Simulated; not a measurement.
# CH8O2Si2: comparison of dispersion corrections from a Python script

Wanted for CH8O2Si2: a comparison of dispersion corrections. SMILES: OC[SiH](O)[SiH3].

Program: an electronic-structure code, driven from Python. The levels of theory stand in the script. These are calculated values, not measurements.

## Step 1: The structure

Bond lengths: O1–C2 1.376 Å, C2–Si3 1.854 Å, Si3–O4 1.711 Å, Si3–Si5 2.349 Å, O1–H6 1.011 Å, C2–H7 1.083 Å, C2–H8 1.064 Å, Si3–H9 1.550 Å, O4–H10 0.950 Å, Si5–H11 1.453 Å, Si5–H12 1.487 Å, Si5–H13 1.438 Å. Angles (14 of 20 angles, heavy atoms first): O1–C2–Si3 116.0°, C2–Si3–O4 114.9°, C2–Si3–Si5 107.5°, O4–Si3–Si5 109.5°, O1–C2–H7 108.9°, O1–C2–H8 107.5°, Si3–C2–H7 107.4°, Si3–C2–H8 108.0°, C2–O1–H6 111.5°, C2–Si3–H9 110.4°, O4–Si3–H9 105.2°, Si5–Si3–H9 109.3°, Si3–O4–H10 113.6°, Si3–Si5–H11 107.6°.

The script reads ch8o2si2.xyz:

```xyz
13

O    -2.20680    1.32470    0.67960
C    -1.46760    0.23220    0.28770
Si    0.37320    0.40580    0.42170
O     1.03770    1.72860   -0.43710
Si    1.32820   -1.59520   -0.35540
H    -1.82870    2.18290    0.30270
H    -1.69680    0.00660   -0.74610
H    -1.76450   -0.58890    0.89500
H     0.78810    0.63080    1.89850
H     0.93650    1.66000   -1.37940
H     0.96890   -1.74000   -1.75580
H     0.79300   -2.73780    0.43110
H     2.75920   -1.54470   -0.22780
```

## Step 2: The code

The input, disp_ch8o2si2.py:

```python
"""Size of D3 and D4 in CH8O2Si2."""

import dft

mol = dft.Crystal.molecule_from_extxyz("ch8o2si2.xyz")

calculation = mol.calculation().basis(gaussian="def2-SVP")
for name in ["r2scan", "b3lyp"]:
    for correction in ("d3bj", "d4"):
        summary = calculation.functional(name, dispersion=correction).run().report
        print(f"{name:8s} {correction:5s} total {summary['free_energy_ev']:.5f} eV, of which dispersion {1000 * summary['dispersion']['energy']['ev']:.2f} meV")
```

## Step 3: The input behind the calls

The package turns the script's settings into the engine's input (first run):

```yaml
crystal:
  periodic: [false, false, false]
  atoms:
    - { symbol: O, position_ang: [-2.2068, 1.3247, 0.6796] }
    - { symbol: C, position_ang: [-1.4676, 0.2322, 0.2877] }
    - { symbol: Si, position_ang: [0.3732, 0.4058, 0.4217] }
    - { symbol: O, position_ang: [1.0377, 1.7286, -0.4371] }
    - { symbol: Si, position_ang: [1.3282, -1.5952, -0.3554] }
    - { symbol: H, position_ang: [-1.8287, 2.1829, 0.3027] }
    - { symbol: H, position_ang: [-1.6968, 0.0066, -0.7461] }
    - { symbol: H, position_ang: [-1.7645, -0.5889, 0.895] }
    - { symbol: H, position_ang: [0.7881, 0.6308, 1.8985] }
    - { symbol: H, position_ang: [0.9365, 1.66, -1.3794] }
    - { symbol: H, position_ang: [0.9689, -1.74, -1.7558] }
    - { symbol: H, position_ang: [0.793, -2.7378, 0.4311] }
    - { symbol: H, position_ang: [2.7592, -1.5447, -0.2278] }
basis:
  gaussian:
    orbitals: def2-SVP
hamiltonian:
  xc: r2scan
  dispersion: d3bj
```

## Step 4: Launch

Launch:

```sh
python disp_ch8o2si2.py
```

Output:

```text
DeckWarning: the engine holds no damping parameters fitted to this dispersion correction and functional, so the run takes those fitted to r2scan beside the three-body term, which d3bj leaves out (hamiltonian.dispersion, under Limitations)
r2scan   d3bj  total -21003.73063 eV, of which dispersion -84.51 meV
r2scan   d4    total -21003.71689 eV, of which dispersion -70.76 meV
b3lyp    d3bj  total -21009.53534 eV, of which dispersion -514.99 meV
b3lyp    d4    total -21009.46857 eV, of which dispersion -448.22 meV
```

(Warnings from the package without file and line.)

Run time: 19 s. Hardware: 1 thread of Arm Neoverse V2, shared host; peak memory 0.3 GiB.

## Step 5: What changed from run to run

The engine's inputs for the other runs:

Run 2, against run 1:

```diff
@@ -22 +22 @@
-  dispersion: d3bj
+  dispersion: d4
```

Run 3, against run 1:

```diff
@@ -21 +21 @@
-  xc: r2scan
+  xc: b3lyp
```

Run 4, against run 1:

```diff
@@ -21,2 +21,2 @@
-  xc: r2scan
-  dispersion: d3bj
+  xc: b3lyp
+  dispersion: d4
```

## Step 6: The engine's runs

The 4 runs, in the order started:

```csv
run,functional,dispersion,energy (eV),SCF cycles,CPU time (s)
1,r2scan,d3bj,-21003.7306,18,6.1
2,r2scan,d4,-21003.7169,18,6.1
3,b3lyp,d3bj,-21009.5353,15,3.3
4,b3lyp,d4,-21009.4686,15,3.3
```

Totals under unlike functionals or potentials can't be compared directly.

## Step 7: What came out

| quantity | value |
| --- | --- |
| dispersion energy | -514.99 to -70.76 meV |
| runs compared | 4 |

The dispersion term depends on the functional it is damped for, so it isn't a property of the molecule alone. All 4 runs converged (15 to 18 cycles). Notes:
- The geometry is a force-field or estimated start, not a minimum of this method, and the basis set is short of its limit. D4 holds the three-body term, and d3bj doesn't.
- b3lyp holds the VWN-RPA fit, as in Gaussian; the form of ORCA and Turbomole is b3lyp5.
- A dispersion term here runs with damping parameters fitted for another variant or functional.
